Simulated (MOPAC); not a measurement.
# AM1 run of C8H16 (cis-1,3-Dimethylcyclohexane), part 2 of 2

MOPAC 23.2.5. The steps go on from the part before.

**3. The doublet cation: a structure relaxation at AM1**

calc.mop

```
CYCLES=300 DOUBLET GNORM=0.05 DISP UHF CHARGE=1 AM1 AUX(PRECISION=9) THREADS=1
C8H16 optimise

C      1.637476 +1    -0.456033 +1     2.096925 +1
C      1.091699 +1    -0.030446 +1     0.751598 +1
C      0.523845 +1     1.382174 +1     0.821398 +1
C     -0.560273 +1     1.615425 +1    -0.212748 +1
C     -0.339188 +1     0.787664 +1    -1.460215 +1
C     -0.381292 +1    -0.708650 +1    -1.170452 +1
C     -1.755154 +1    -1.282461 +1    -1.446218 +1
C      0.035756 +1    -1.009190 +1     0.263905 +1
H      2.135942 +1    -1.451981 +1     2.016720 +1
H      2.384933 +1     0.287987 +1     2.463673 +1
H      0.816032 +1    -0.532880 +1     2.849597 +1
H      1.937937 +1    -0.034035 +1     0.006729 +1
H      0.101574 +1     1.572484 +1     1.843031 +1
H      1.359052 +1     2.114765 +1     0.669528 +1
H     -0.591600 +1     2.702819 +1    -0.483939 +1
H     -1.559606 +1     1.352748 +1     0.225849 +1
H     -1.116373 +1     1.047631 +1    -2.225395 +1
H      0.660123 +1     1.048879 +1    -1.898595 +1
H      0.352267 +1    -1.212561 +1    -1.862286 +1
H     -2.012927 +1    -1.173910 +1    -2.527184 +1
H     -2.530493 +1    -0.750803 +1    -0.843121 +1
H     -1.781970 +1    -2.366848 +1    -1.181378 +1
H      0.432976 +1    -2.055532 +1     0.323351 +1
H     -0.857687 +1    -0.951959 +1     0.939962 +1
```

Command:

```
$ mopac calc.mop
```

calc.out:

```text
MOPAC v23.2.5
AM1 CALCULATION RESULTS

 *  AM1        - The AM1 Hamiltonian to be used
 *  DOUBLET    - SPIN STATE DEFINED AS A DOUBLET
 *  UHF        - UNRESTRICTED HARTREE-FOCK CALCULATION
 *
 *
 *
 *                 CHARGE ON SYSTEM = +1
 *
 *
 *
 *  THREADS=1  - MULTI-THREADING NOT USED
 *  CYCLES=    - DO A MAXIMUM OF 300 STEPS
 *  GNORM      - EXIT WHEN GRADIENT NORM DROPS BELOW 0.050
 *  AUX        - OUTPUT AUXILIARY INFORMATION
 *  DISP       - PRINT DISPERSION AND HYDROGEN BOND ENERGIES
CYCLES=300 DOUBLET GNORM=0.05 DISP UHF CHARGE=1 AM1 AUX(PRECISION=9) THREADS=1
 C8H16 optimise

   ATOM   CHEMICAL          X               Y               Z
  NUMBER   SYMBOL      (ANGSTROMS)     (ANGSTROMS)     (ANGSTROMS)

     1       C          1.63747600  *  -0.45603300  *   2.09692500  *
     2       C          1.09169900  *  -0.03044600  *   0.75159800  *
     3       C          0.52384500  *   1.38217400  *   0.82139800  *
     4       C         -0.56027300  *   1.61542500  *  -0.21274800  *
     5       C         -0.33918800  *   0.78766400  *  -1.46021500  *
     6       C         -0.38129200  *  -0.70865000  *  -1.17045200  *
     7       C         -1.75515400  *  -1.28246100  *  -1.44621800  *
     8       C          0.03575600  *  -1.00919000  *   0.26390500  *
     9       H          2.13594200  *  -1.45198100  *   2.01672000  *
    10       H          2.38493300  *   0.28798700  *   2.46367300  *
    11       H          0.81603200  *  -0.53288000  *   2.84959700  *
    12       H          1.93793700  *  -0.03403500  *   0.00672900  *
    13       H          0.10157400  *   1.57248400  *   1.84303100  *
    14       H          1.35905200  *   2.11476500  *   0.66952800  *
    15       H         -0.59160000  *   2.70281900  *  -0.48393900  *
    16       H         -1.55960600  *   1.35274800  *   0.22584900  *
    17       H         -1.11637300  *   1.04763100  *  -2.22539500  *
    18       H          0.66012300  *   1.04887900  *  -1.89859500  *
    19       H          0.35226700  *  -1.21256100  *  -1.86228600  *
    20       H         -2.01292700  *  -1.17391000  *  -2.52718400  *
    21       H         -2.53049300  *  -0.75080300  *  -0.84312100  *
    22       H         -1.78197000  *  -2.36684800  *  -1.18137800  *
    23       H          0.43297600  *  -2.05553200  *   0.32335100  *
    24       H         -0.85768700  *  -0.95195900  *   0.93996200  *

          CARTESIAN COORDINATES

    NO.       ATOM           X           Y           Z

     1         C          1.6375     -0.4560      2.0969
     2         C          1.0917     -0.0304      0.7516
     3         C          0.5238      1.3822      0.8214
     4         C         -0.5603      1.6154     -0.2127
     5         C         -0.3392      0.7877     -1.4602
     6         C         -0.3813     -0.7087     -1.1705
     7         C         -1.7552     -1.2825     -1.4462
     8         C          0.0358     -1.0092      0.2639
     9         H          2.1359     -1.4520      2.0167
    10         H          2.3849      0.2880      2.4637
    11         H          0.8160     -0.5329      2.8496
    12         H          1.9379     -0.0340      0.0067
    13         H          0.1016      1.5725      1.8430
    14         H          1.3591      2.1148      0.6695
    15         H         -0.5916      2.7028     -0.4839
    16         H         -1.5596      1.3527      0.2258
    17         H         -1.1164      1.0476     -2.2254
    18         H          0.6601      1.0489     -1.8986
    19         H          0.3523     -1.2126     -1.8623
    20         H         -2.0129     -1.1739     -2.5272
    21         H         -2.5305     -0.7508     -0.8431
    22         H         -1.7820     -2.3668     -1.1814
    23         H          0.4330     -2.0555      0.3234
    24         H         -0.8577     -0.9520      0.9400

           Empirical Formula: C8 H16  =    24 atoms

      MOLECULAR POINT GROUP   :   C1

 DOUBLET STATE CALCULATION

          UHF CALCULATION, NO. OF ALPHA ELECTRONS =   24
                           NO. OF BETA  ELECTRONS =   23

          Geometry optimization using EF

          DIAGONAL MATRIX USED AS START HESSIAN

 CYCLE:     1 TIME:   0.070 TIME LEFT:  2.00D  GRAD.:   109.894 HEAT:  192.7979
 CYCLE:     2 TIME:   0.016 TIME LEFT:  2.00D  GRAD.:    87.828 HEAT:  190.2865
 CYCLE:     3 TIME:   0.016 TIME LEFT:  2.00D  GRAD.:    41.292 HEAT:  188.3014
 CYCLE:     4 TIME:   0.008 TIME LEFT:  2.00D  GRAD.:    56.955 HEAT:  188.0509
 CYCLE:     5 TIME:   0.008 TIME LEFT:  2.00D  GRAD.:    44.855 HEAT:  187.4015
 CYCLE:     6 TIME:   0.008 TIME LEFT:  2.00D  GRAD.:    27.667 HEAT:  186.8881
 CYCLE:     7 TIME:   0.008 TIME LEFT:  2.00D  GRAD.:    30.305 HEAT:  186.7460
 CYCLE:     8 TIME:   0.008 TIME LEFT:  2.00D  GRAD.:    26.511 HEAT:  186.5337
 CYCLE:     9 TIME:   0.008 TIME LEFT:  2.00D  GRAD.:    20.744 HEAT:  186.3514
 CYCLE:    10 TIME:   0.008 TIME LEFT:  2.00D  GRAD.:    13.262 HEAT:  186.1755
[... 129 lines of further cycles ...]
 CYCLE:   140 TIME:   0.008 TIME LEFT:  2.00D  GRAD.:     0.318 HEAT:  185.4337
 CYCLE:   141 TIME:   0.008 TIME LEFT:  2.00D  GRAD.:     0.148 HEAT:  185.4335
 CYCLE:   142 TIME:   0.016 TIME LEFT:  2.00D  GRAD.:     2.980 HEAT:  185.4374
 CYCLE:   143 TIME:   0.008 TIME LEFT:  2.00D  GRAD.:     0.940 HEAT:  185.4368
 CYCLE:   144 TIME:   0.008 TIME LEFT:  2.00D  GRAD.:     1.075 HEAT:  185.4356
 CYCLE:   145 TIME:   0.008 TIME LEFT:  2.00D  GRAD.:     0.375 HEAT:  185.4336
 CYCLE:   146 TIME:   0.008 TIME LEFT:  2.00D  GRAD.:     0.131 HEAT:  185.4333
 CYCLE:   147 TIME:   0.000 TIME LEFT:  2.00D  GRAD.:     0.075 HEAT:  185.4333
 CYCLE:   148 TIME:   0.008 TIME LEFT:  2.00D  GRAD.:     0.052 HEAT:  185.4333
 CYCLE:   149 TIME:   0.008 TIME LEFT:  2.00D  GRAD.:     0.046 HEAT:  185.4333

     GRADIENT =  0.04649 IS LESS THAN CUTOFF =  0.05000

 -------------------------------------------------------------------------------
 CYCLES=300 DOUBLET GNORM=0.05 DISP UHF CHARGE=1 AM1 AUX(PRECISION=9) THREADS=1
 C8H16 optimise

     GEOMETRY OPTIMISED USING EIGENVECTOR FOLLOWING (EF).
     SCF FIELD WAS ACHIEVED

                              AM1 CALCULATION

          FINAL HEAT OF FORMATION =        185.43327 KCAL/MOL =     775.85280 KJ/MOL

          TOTAL ENERGY            =     -28508.87150 KCAL/MOL = ELECTRONIC ENERGY + CORE-CORE REPULSION
          ENERGY OF ATOMS         =      28694.30477 KCAL/MOL
                              SUM =        185.43327 KCAL/MOL
          DISPERSION ENERGY       =          0.00000 KCAL/MOL
                              SUM =        185.43327 KCAL/MOL = FINAL HEAT OF FORMATION

          TOTAL ENERGY            =      -1236.26168 EV
          ELECTRONIC ENERGY       =      -6762.49246 EV
          CORE-CORE REPULSION     =       5526.23078 EV
          COSMO AREA              =        168.38 SQUARE ANGSTROMS
          COSMO VOLUME            =        173.62 CUBIC ANGSTROMS

          GRADIENT NORM           =          0.04649          =       0.00949 PER ATOM
          IONIZATION POTENTIAL    =         15.305272 EV
          ALPHA SOMO LUMO (EV)    =        -15.305 -3.399
          BETA  SOMO LUMO (EV)    =        -15.402 -9.036
          NO. OF ALPHA ELECTRONS  =         24
          NO. OF BETA  ELECTRONS  =         23
          MOLECULAR WEIGHT        =        112.2144         POINT GROUP:  C1

          MOLECULAR DIMENSIONS (Angstroms)

            Atom       Atom       Distance
            H    20    H    10     6.80460
            H    23    H    15     4.97495
            H    18    H    21     3.23810

          SCF CALCULATIONS        =        164

          WALL-CLOCK TIME         =      1.133 SECONDS
          COMPUTATION TIME        =      1.119 SECONDS

   ATOM   CHEMICAL          X               Y               Z
  NUMBER   SYMBOL      (ANGSTROMS)     (ANGSTROMS)     (ANGSTROMS)

     1       C          1.69979184  *  -0.44258161  *   2.08062709  *
     2       C          0.95240214  *  -0.02525391  *   0.86431281  *
     3       C          0.44368231  *   1.38492464  *   0.84248271  *
     4       C         -0.54726862  *   1.61844982  *  -0.26954104  *
     5       C         -0.25099699  *   0.75262990  *  -1.47708352  *
     6       C         -0.38554744  *  -0.73165555  *  -1.18211608  *
     7       C         -1.80654054  *  -1.21680209  *  -1.39475454  *
     8       C          0.08914473  *  -1.06490999  *   0.22332608  *
     9       H          2.34319971  *  -1.33885922  *   1.88176868  *
    10       H          2.33786274  *   0.38677160  *   2.47842167  *
    11       H          0.97471363  *  -0.73481020  *   2.89074882  *
    12       H          1.78496043  *   0.08926523  *  -0.03542536  *
    13       H         -0.02239616  *   1.57604318  *   1.86312267  *
    14       H          1.28571936  *   2.13839034  *   0.79262682  *
    15       H         -0.54145376  *   2.70112458  *  -0.56589915  *
    16       H         -1.58376123  *   1.37554899  *   0.10203695  *
    17       H         -0.93860769  *   1.03360275  *  -2.31902197  *
    18       H          0.80167652  *   0.96543409  *  -1.82108877  *
    19       H          0.27426918  *  -1.29362456  *  -1.90936597  *
    20       H         -2.09138948  *  -1.09835820  *  -2.46918011  *
    21       H         -2.52476728  *  -0.62871498  *  -0.77344591  *
    22       H         -1.89519715  *  -2.29700143  *  -1.12454303  *
    23       H          0.55040527  *  -2.08894400  *   0.26137102  *
    24       H         -0.82413762  *  -1.10731269  *   0.91576731  *

                             CARTESIAN COORDINATES

   1    C        1.699791838    -0.442581609     2.080627091
   2    C        0.952402144    -0.025253913     0.864312808
   3    C        0.443682308     1.384924637     0.842482707
   4    C       -0.547268621     1.618449820    -0.269541038
   5    C       -0.250996989     0.752629900    -1.477083516
   6    C       -0.385547436    -0.731655553    -1.182116082
   7    C       -1.806540541    -1.216802088    -1.394754537
   8    C        0.089144731    -1.064909995     0.223326079
   9    H        2.343199708    -1.338859217     1.881768676
  10    H        2.337862740     0.386771596     2.478421672
  11    H        0.974713632    -0.734810202     2.890748817
  12    H        1.784960429     0.089265230    -0.035425365
  13    H       -0.022396164     1.576043179     1.863122669
  14    H        1.285719358     2.138390343     0.792626818
  15    H       -0.541453757     2.701124579    -0.565899152
  16    H       -1.583761227     1.375548992     0.102036953
  17    H       -0.938607694     1.033602751    -2.319021966
  18    H        0.801676519     0.965434088    -1.821088768
  19    H        0.274269184    -1.293624560    -1.909365967
  20    H       -2.091389478    -1.098358205    -2.469180108
  21    H       -2.524767283    -0.628714980    -0.773445906
  22    H       -1.895197151    -2.297001432    -1.124543032
  23    H        0.550405271    -2.088944000     0.261371023
  24    H       -0.824137620    -1.107312688     0.915767306

           Empirical Formula: C8 H16  =    24 atoms

      MOLECULAR POINT GROUP   :   C1

          ALPHA EIGENVALUES
 -45.16601 -39.28747 -37.35923 -32.50918 -31.77336 -28.40225 -26.51363 -23.44947
 -22.27932 -21.08155 -20.43381 -19.52086 -18.84922 -18.32631 -18.21103 -17.93131
 -17.80080 -17.08140 -16.84665 -16.64386 -16.24874 -15.91360 -15.52336 -15.30527
  -3.39871  -1.84257  -1.79103  -1.45041  -1.20227  -1.08380  -0.69083  -0.58647
  -0.51414  -0.50285  -0.40357  -0.24173  -0.13618  -0.03242   0.10642   0.27952
   0.33025   0.43799   0.69789   0.74339   0.88958   1.11565   1.15527   1.51668

           BETA EIGENVALUES
 -44.91881 -39.12659 -37.24248 -32.39669 -31.68409 -28.21897 -26.26464 -22.89814
 -21.96699 -20.94466 -20.28405 -19.30538 -18.63034 -18.17611 -18.08637 -17.75062
 -17.62666 -16.82369 -16.52762 -16.27214 -15.88883 -15.53470 -15.40227  -9.03633
  -2.61717  -1.63654  -1.60592  -1.34926  -1.05506  -0.94813  -0.63768  -0.53450
  -0.44977  -0.43008  -0.32837  -0.16893  -0.10249   0.00777   0.13702   0.30309
   0.36797   0.46251   0.70744   0.76664   0.90004   1.12308   1.16508   1.51925

              NET ATOMIC CHARGES AND DIPOLE CONTRIBUTIONS

  ATOM NO.   TYPE          CHARGE      No. of ELECS.   s-Pop       p-Pop
    1          C          -0.263123        4.2631     1.23116     3.03196
    2          C          -0.031114        4.0311     1.24090     2.79021
    3          C          -0.183125        4.1831     1.23397     2.94915
    4          C          -0.178963        4.1790     1.22216     2.95680
    5          C          -0.172263        4.1723     1.22531     2.94695
    6          C          -0.122637        4.1226     1.21528     2.90736
    7          C          -0.219088        4.2191     1.22861     2.99047
    8          C          -0.177258        4.1773     1.23664     2.94062
    9          H           0.136550        0.8635     0.86345
   10          H           0.131680        0.8683     0.86832
   11          H           0.153914        0.8461     0.84609
   12          H           0.304655        0.6953     0.69534
   13          H           0.186263        0.8137     0.81374
   14          H           0.162127        0.8379     0.83787
   15          H           0.133950        0.8660     0.86605
   16          H           0.127171        0.8728     0.87283
   17          H           0.138973        0.8610     0.86103
   18          H           0.095401        0.9046     0.90460
   19          H           0.129786        0.8702     0.87021
   20          H           0.113190        0.8868     0.88681
   21          H           0.087402        0.9126     0.91260
   22          H           0.098897        0.9011     0.90110
   23          H           0.150651        0.8493     0.84935
   24          H           0.196960        0.8030     0.80304
 DIPOLE           X         Y         Z       TOTAL
 POINT-CHG.     2.399     0.244     2.232     3.286
 HYBRID         0.259     0.010     0.194     0.323
 SUM            2.658     0.253     2.426     3.607

          ATOMIC ORBITAL ELECTRON POPULATIONS

     Atom    s        px        py        pz
    1  C   1.23116   1.02475   1.06486   0.94236
    2  C   1.24090   0.85522   0.99555   0.93945
    3  C   1.23397   0.99401   0.92197   1.03317
    4  C   1.22216   0.97981   1.04242   0.93457
    5  C   1.22531   1.03342   0.92738   0.98615
    6  C   1.21528   1.01922   0.97267   0.91548
    7  C   1.22861   0.90937   1.02606   1.05505
    8  C   1.23664   0.95392   0.99040   0.99630
    9  H   0.86345
   10  H   0.86832
   11  H   0.84609
   12  H   0.69534
   13  H   0.81374
   14  H   0.83787
   15  H   0.86605
   16  H   0.87283
   17  H   0.86103
   18  H   0.90460
   19  H   0.87021
   20  H   0.88681
   21  H   0.91260
   22  H   0.90110
   23  H   0.84935
   24  H   0.80304

                    (SZ)    =    0.500000
                    (S**2)  =    0.755016

          ATOMIC ORBITAL SPIN POPULATIONS

    Atom   Total    s     px     py     pz
         Atomic
    1  C  0.0043 -0.001 -0.001 -0.003  0.009
    2  C  0.2202  0.005  0.160 -0.003  0.058
    3  C  0.0625  0.001  0.058 -0.004  0.008
    4  C  0.0083 -0.001  0.009 -0.000  0.000
    5  C  0.0205  0.000  0.011  0.000  0.009
    6  C  0.0038 -0.001 -0.000 -0.002  0.006
    7  C  0.0080  0.001  0.005  0.001  0.001
    8  C  0.0743  0.003  0.068  0.001  0.003
    9  H  0.0097  0.010
   10  H  0.0028  0.003
   11  H  0.0401  0.040
   12  H  0.2915  0.292
   13  H  0.0760  0.076
   14  H  0.0322  0.032
   15  H -0.0013 -0.001
   16  H  0.0181  0.018
   17  H -0.0012 -0.001
   18  H  0.0119  0.012
   19  H  0.0136  0.014
   20  H -0.0007 -0.001
   21  H  0.0000  0.000
   22  H -0.0005 -0.001
   23  H  0.0050  0.005
   24  H  0.1011  0.101

 *                    *
 * JOB ENDED NORMALLY *
 *                    *

 TOTAL JOB TIME:             1.13 SECONDS

 == MOPAC DONE ==
```

Run time: 1.3 s. Hardware: 1 thread of Arm Neoverse V1, shared host.

The path in brief:

```tsv
step	energy from the first frame kept (eV)	largest force (eV/Å)
0	0.0000	2.6450
6	-0.2624	0.5827
12	-0.2963	0.4064
18	-0.3103	0.1483
24	-0.3139	0.0450
30	-0.3147	0.0239
36	-0.3152	0.0162
42	-0.3159	0.0304
48	-0.3164	0.0131
54	-0.3173	0.0140
60	-0.3183	0.0187
66	-0.3188	0.0085
72	-0.3189	0.0044
78	-0.3189	0.0055
84	-0.3190	0.0054
90	-0.3191	0.0063
96	-0.3192	0.0045
102	-0.3192	0.0038
108	-0.3191	0.0412
114	-0.3192	0.0140
120	-0.3193	0.0034
126	-0.3193	0.0022
132	-0.3193	0.0073
138	-0.3194	0.0030
144	-0.3193	0.0079
148	-0.3194	0.0009
```

After the run. Some bond lengths: C1–C2 1.487 Å, C2–C3 1.499 Å, C3–C4 1.508 Å, C4–C5 1.515 Å, C5–C6 1.519 Å, C6–C7 1.517 Å, C2–C8 1.496 Å, C6–C8 1.520 Å, C1–H9 1.121 Å, C1–H10 1.119 Å, C1–H11 1.126 Å, C2–H12 1.231 Å, C3–H13 1.138 Å, C3–H14 1.131 Å, C4–H15 1.123 Å, C4–H16 1.128 Å. Some angles: C1–C2–C3 116.5°, C1–C2–C8 116.5°, C3–C2–C8 116.9°, C2–C3–C4 112.3°, C3–C4–C5 111.8°, C4–C5–C6 112.7°, C5–C6–C7 111.6°, C5–C6–C8 111.5°, C7–C6–C8 110.6°, C2–C8–C6 115.1°.

**4. Summary of results**

What follows sums up all 2 parts.

At AM1:

| quantity | value |
| --- | --- |
| run 1, AM1: total energy at the end | -45.79961 Eh |
| run 1, AM1: dipole moment | 0.03 D |
| run 1, AM1: HOMO energy | -10.64 eV |
| run 1, AM1: LUMO energy | 3.60 eV |
| run 1, AM1: HOMO–LUMO gap | 14.24 eV |
| run 1, AM1: heat of formation | -45.4 kcal/mol |
| doublet cation: total energy at the end | -45.43178 Eh |
| doublet cation: HOMO energy (over α and β) | -15.30 eV |
| doublet cation: LUMO energy (over α and β) | -9.04 eV |
| doublet cation: heat of formation | 185.4 kcal/mol |
| doublet cation: ⟨S²⟩ | 0.755 |
| adiabatic ionisation energy (to the doublet cation, no zero-point term) | 10.009 eV |

In words: The adiabatic ionisation energy (to the doublet cation, no zero-point term) is 10.01 eV (231 kcal/mol). The optimisation (run 1, AM1) took 97 steps and changed the energy by -0.364 eV. The optimisation (doublet cation) took 148 steps and changed the energy by -0.319 eV.
